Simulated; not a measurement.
# CaGaSiH: relaxation and set-up runs

Method: DFT PBE, scalar-relativistic, plane waves, PAW.

### 1 The starting structure

It takes space group P3m1 (No. 156, trigonal). The conventional cell has a = 4.091 Å, b = 4.091 Å, c = 4.763 Å, α = 90.00°, β = 90.00°, γ = 120.00°. Around Ca (site symmetry 3m) lie 3 H at 2.39 Å. Ga (site symmetry 3m) has 1 H at 1.75 Å and 3 Si at 2.43 Å as nearest neighbours. Si (site symmetry 3m) is surrounded by 3 Ga at 2.43 Å. H (site symmetry 3m) has 1 Ga at 1.75 Å and 3 Ca at 2.39 Å as nearest neighbours.

Coordinates:

```xyz
4
Lattice="4.0911 0.0000 0.0000 -2.0456 3.5430 0.0000 0.0000 0.0000 4.7628" Properties=species:S:1:pos:R:3 pbc="T T T"
Ca    0.0000    2.3620    0.0000
Ga    0.0000    0.0000    2.6519
Si    2.0456    1.1810    2.0656
H     0.0000    0.0000    4.4056
```

Source of the structure: the Crystallography Open Database.

(A quick probe on a coarse mesh, which set the mesh and smearing, is not shown.)

### 3 The relaxation

File input.yaml:

```yaml
crystal:
  lattice:
    - [4.0911015028, 0.0, 0.0]
    - [-2.0455507514, 3.5429978309, 0.0]
    - [0.0, 0.0, 4.7628]
  atoms:
    - { symbol: Ca, position: [0.3333333333, 0.6666666667, 0.0] }
    - { symbol: Ga, position: [0.0, 0.0, 0.5568] }
    - { symbol: Si, position: [0.6666666667, 0.3333333333, 0.4337] }
    - { symbol: H, position: [0.0, 0.0, 0.925] }
basis:
  ecutwfc: 520.0
kpoints:
  mp_grid: { grid: [12, 12, 8] }
hamiltonian:
  xc: pbe
scf:
  occupations: { method: gaussian, width: 0.01 }
output:
  forces: true
  stress: true
  eigenvalues: true
  write_density: true
  write_potential: true
  elf: true
  volumetric_format: npy
relax:
  adjacent_minimum: "off"
  f_tol: 0.005
  max_steps: 80
  cell: { stress_tol: 0.05 }
```

On the command line:

```
> dft run input.yaml --threads 1 --pin off --max-ram 2048MiB --backend cpu --events-out ev --progress --plain --runs-dir out
```

Q: Estimate wall time and peak memory on 1 thread of Arm Neoverse V2, shared host.

About 1.9 min, with a peak of 0.5 GiB.
